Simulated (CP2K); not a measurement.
# C3H9AlO (SMILES [CH3][Al]([CH3])[CH2]O): GFN1-xTB

Aim: the energy change on altering one bond length of C3H9AlO at GFN1-xTB, from 2 runs. Input form: an ASE script.

The calculation is run with CP2K 2026.2.

1 further run of the same task is left out (set aside as unsound or not needed).

**1. The system as given**

The species is C3H9AlO (14 atoms), meant as a singlet with charge 0. SMILES: `[CH3][Al]([CH3])[CH2]O`. Geometry: a rough force-field guess. This is one conformer, not always the lowest.

Bond lengths: C1–Al2 1.926 Å, Al2–C3 1.961 Å, Al2–C4 2.018 Å, C4–O5 1.453 Å, C1–H6 1.116 Å, C1–H7 1.153 Å, C1–H8 1.091 Å, C3–H9 1.114 Å, C3–H10 1.117 Å, C3–H11 1.132 Å, C4–H12 1.111 Å, C4–H13 1.012 Å, O5–H14 1.008 Å. Some angles: C1–Al2–C3 119.0°, C1–Al2–C4 122.3°, C3–Al2–C4 118.7°, Al2–C4–O5 108.0°, Al2–C1–H6 113.8°, Al2–C1–H7 110.2°, Al2–C1–H8 111.8°, Al2–C3–H9 112.3°, Al2–C3–H10 112.4°, Al2–C3–H11 111.2°.

**2. Energy and forces at GFN1-xTB**

The input, molecule.xyz:

```xyz
14

C     -1.537500     1.017500     0.523300
Al     0.087700     0.034400     0.202600
C      1.232700    -0.433000     1.725000
C      0.668600    -0.511200    -1.651100
O     -0.351200    -0.072300    -2.588500
H     -1.693500     1.294100     1.592900
H     -1.517600     2.017600    -0.050800
H     -2.414000     0.480200     0.157900
H      2.148300    -0.985300     1.412400
H      0.699400    -1.056100     2.483200
H      1.597200     0.494200     2.261600
H      0.708600    -1.621300    -1.678800
H      1.530800    -0.045600    -1.903600
H     -1.172300    -0.642400    -2.457300
```

The input, calc.py:

```python
import numpy as np
from ase.io import read
from ase.calculators.cp2k import CP2K

atoms = read("molecule.xyz")
atoms.set_cell([16.6, 15.6, 17.1])
atoms.center()
template = """
&FORCE_EVAL
  METHOD QUICKSTEP
  &DFT
    &QS
      METHOD XTB
      EPS_DEFAULT 1.0E-10
      &XTB
        GFN_TYPE 1
        CHECK_ATOMIC_CHARGES F
      &END XTB
    &END QS
    &POISSON
      PERIODIC NONE
      POISSON_SOLVER ANALYTIC
    &END POISSON
    &SCF
      SCF_GUESS ATOMIC
      EPS_SCF 1.0E-06
      MAX_SCF 40
      &OT
        MINIMIZER DIIS
        PRECONDITIONER FULL_SINGLE_INVERSE
      &END OT
      &OUTER_SCF
        EPS_SCF 1.0E-06
        MAX_SCF 8
      &END OUTER_SCF
    &END SCF
    &PRINT
      &MOMENTS
        PERIODIC F
        REFERENCE COM
        MAX_MOMENT 1
      &END MOMENTS
      &MO_CUBES
        NLUMO 3
        NHOMO -1
        WRITE_CUBE F
      &END MO_CUBES
      &HIRSHFELD OFF
      &END HIRSHFELD
    &END PRINT
  &END DFT
  &SUBSYS
  &END SUBSYS
&END FORCE_EVAL
"""
calc = CP2K(command="cp2k.psmp -s", label="run", inp=template, basis_set=None, basis_set_file=None, potential_file=None, pseudo_potential=None, xc=None, cutoff=None, max_scf=None, charge=None, uks=False,
            force_eval_method=None, print_level="LOW", poisson_solver=None, stress_tensor=False)
atoms.calc = calc
print("E / eV:", round(atoms.get_potential_energy(), 6))
forces = atoms.get_forces()
print(np.array2string(forces, precision=5, suppress_small=True))
print("largest force / (eV/A): %.4f" % np.linalg.norm(forces, axis=1).max())
```

Started as:

```bash
OMP_NUM_THREADS=1 python calc.py
```

What it wrote:

```text
E / eV: -465.594267
[[-0.56008  1.8786  -0.08847]
 [ 0.50894 -0.22404 -0.55987]
 [ 0.79305  0.06265  0.94311]
 [-3.58001 -1.51925  1.48169]
 [-1.37194 -0.85652  0.12395]
 [-0.05481 -0.21389 -0.543  ]
 [-0.08347 -1.15093  0.641  ]
 [-0.26178  0.01326  0.06806]
 [-0.37793  0.16455  0.29335]
 [ 0.36609  0.30357 -0.31282]
 [-0.30005 -0.75189 -0.33337]
 [ 0.52339  0.22365 -0.30384]
 [ 2.99349  1.10638 -1.15156]
 [ 1.40512  0.96387 -0.25823]]
largest force / (eV/A): 4.1617
```

run.out, cut to the lines that bear on the results:

```text
CP2K| version string:                                       CP2K version 2026.2
[...]
 GLOBAL| Method name                                                        CP2K
[...]
 GLOBAL| Run type                                                   ENERGY_FORCE
[...]
 *** WARNING in qs_kind_types.F:2330 :: Information provided in the input ***
 *** file regarding BASIS for KIND <C> will be ignored!                   ***
 *** WARNING in qs_kind_types.F:2330 :: Information provided in the input ***
 *** file regarding BASIS for KIND <Al> will be ignored!                  ***
 *** WARNING in qs_kind_types.F:2330 :: Information provided in the input ***
 *** file regarding BASIS for KIND <O> will be ignored!                   ***
 *** WARNING in qs_kind_types.F:2330 :: Information provided in the input ***
 *** file regarding BASIS for KIND <H> will be ignored!                   ***
[...]
  *** SCF run converged in    12 steps ***
[...]
 TB_DIPOLE| Moment [Debye]         -0.42629065      -1.06542385       1.25219057
 TB_DIPOLE| Derivative [a.u.]       0.00000000       0.00000000       0.00000000
[... 1 line left out ...]
[...]
 ENERGY| Total FORCE_EVAL ( QS ) energy [hartree]            -17.110275213848865
[...]
```

Wall time 1.8 s (1 thread of Intel Xeon 6975P-C (Granite Rapids), shared host); peak memory 0.2 GiB.

**3. The distorted shape, same level**

The input, molecule.xyz:

```xyz
14

C     -1.938236     1.181084    -0.009521
Al    -0.313036     0.197984    -0.330221
C      1.232700    -0.433000     1.725000
C      0.267864    -0.347616    -2.183921
O     -0.751936     0.091284    -3.121321
H     -2.094236     1.457684     1.060079
H     -1.918336     2.181184    -0.583621
H     -2.814736     0.643784    -0.374921
H      2.148300    -0.985300     1.412400
H      0.699400    -1.056100     2.483200
H      1.597200     0.494200     2.261600
H      0.307864    -1.457716    -2.211621
H      1.130064     0.117984    -2.436421
H     -1.573036    -0.478816    -2.990121
```

The input, run.py:

```python
import numpy as np
from ase.io import read
from ase.calculators.cp2k import CP2K

atoms = read("molecule.xyz")
atoms.set_cell([17.0, 15.6, 17.6])
atoms.center()
inp = """
&FORCE_EVAL
  METHOD Quickstep
  &DFT
    &QS
      METHOD XTB
      EPS_DEFAULT 1.0E-10
      &XTB
        GFN_TYPE 1
        CHECK_ATOMIC_CHARGES F
      &END XTB
    &END QS
    &POISSON
      PERIODIC NONE
      POISSON_SOLVER ANALYTIC
    &END POISSON
    &SCF
      SCF_GUESS ATOMIC
      EPS_SCF 1.0E-06
      MAX_SCF 40
      &OT
        MINIMIZER DIIS
        PRECONDITIONER FULL_SINGLE_INVERSE
      &END OT
      &OUTER_SCF
        EPS_SCF 1.0E-06
        MAX_SCF 8
      &END OUTER_SCF
    &END SCF
    &PRINT
      &MOMENTS
        PERIODIC F
        REFERENCE COM
        MAX_MOMENT 1
      &END MOMENTS
      &MO_CUBES
        NLUMO 3
        NHOMO -1
        WRITE_CUBE F
      &END MO_CUBES
      &HIRSHFELD OFF
      &END HIRSHFELD
    &END PRINT
  &END DFT
  &SUBSYS
  &END SUBSYS
&END FORCE_EVAL
"""
calculator = CP2K(command="cp2k.psmp -s", label="qs", inp=inp, basis_set=None, basis_set_file=None, potential_file=None, pseudo_potential=None, xc=None, cutoff=None, max_scf=None, charge=None, uks=False,
            force_eval_method=None, print_level="LOW", poisson_solver=None, stress_tensor=False)
atoms.calc = calculator
e = atoms.get_potential_energy()
f = atoms.get_forces()
print(f"energy = {e:.6f} eV")
print("forces (eV/angstrom):")
for s, v in zip(atoms.get_chemical_symbols(), f):
    print(f"{s:2s} {v[0]:10.5f} {v[1]:10.5f} {v[2]:10.5f}")
```

Started as:

```bash
OMP_NUM_THREADS=1 python run.py
```

What it wrote:

```text
energy = -464.686328 eV
forces (eV/angstrom):
C    -0.76367    2.02826    0.08255
Al    2.01364   -0.83217    1.53488
C    -0.43696    0.61260   -0.61214
C    -3.46964   -1.69826    0.72113
O    -1.10171   -0.90002    0.77040
H    -0.05873   -0.21411   -0.56234
H     0.02956   -1.18877    0.62582
H    -0.17392   -0.07774    0.05903
H    -0.56518    0.23408    0.05937
H     0.22824    0.37176   -0.55756
H    -0.45880   -0.73027   -0.56344
H     0.45556    0.30756   -0.21074
H     2.92687    1.14995   -1.05409
H     1.37474    0.93715   -0.29288
```

qs.out, cut to the lines that bear on the results:

```text
CP2K| version string:                                       CP2K version 2026.2
[...]
 GLOBAL| Method name                                                        CP2K
[...]
 GLOBAL| Run type                                                   ENERGY_FORCE
[...]
 *** WARNING in qs_kind_types.F:2330 :: Information provided in the input ***
 *** file regarding BASIS for KIND <C> will be ignored!                   ***
 *** WARNING in qs_kind_types.F:2330 :: Information provided in the input ***
 *** file regarding BASIS for KIND <Al> will be ignored!                  ***
 *** WARNING in qs_kind_types.F:2330 :: Information provided in the input ***
 *** file regarding BASIS for KIND <O> will be ignored!                   ***
 *** WARNING in qs_kind_types.F:2330 :: Information provided in the input ***
 *** file regarding BASIS for KIND <H> will be ignored!                   ***
[...]
  *** SCF run converged in    15 steps ***
[...]
 TB_DIPOLE| Moment [Debye]         -1.57245734      -0.68846837      -0.61096213
 TB_DIPOLE| Derivative [a.u.]       0.00000000       0.00000000       0.00000000
[... 1 line left out ...]
[...]
 ENERGY| Total FORCE_EVAL ( QS ) energy [hartree]            -17.076909065207072
[...]
```

Wall time 1.8 s (1 thread of Intel Xeon 6975P-C (Granite Rapids), shared host); peak memory 0.2 GiB.

**4. Summary of results**

Level: GFN1-xTB.

```
                                                          quantity          value
                                         first shape: total energy   -17.11028 Eh
            first shape: dipole moment (from atomic charges alone)         1.70 D
                                          first shape: HOMO energy      -10.29 eV
                                    first shape: dispersion energy  -10.65 kJ/mol
                                     distorted shape: total energy   -17.07691 Eh
        distorted shape: dipole moment (from atomic charges alone)         1.82 D
                                      distorted shape: HOMO energy      -10.23 eV
                                distorted shape: dispersion energy  -10.52 kJ/mol
energy change with the Al2–C3 bond stretched from 1.961 to 2.648 Å       0.908 eV
```

With the Al2–C3 bond stretched from 1.961 to 2.648 Å the energy rises by 0.91 eV (87.6 kJ/mol). The first shape isn't relaxed at this level, so the change isn't measured from a minimum. The dipole (first shape) comes from point charges on the atoms alone, without atomic dipoles, so it is partial. The dipole (distorted shape) comes from point charges on the atoms alone, without atomic dipoles, so it is partial.
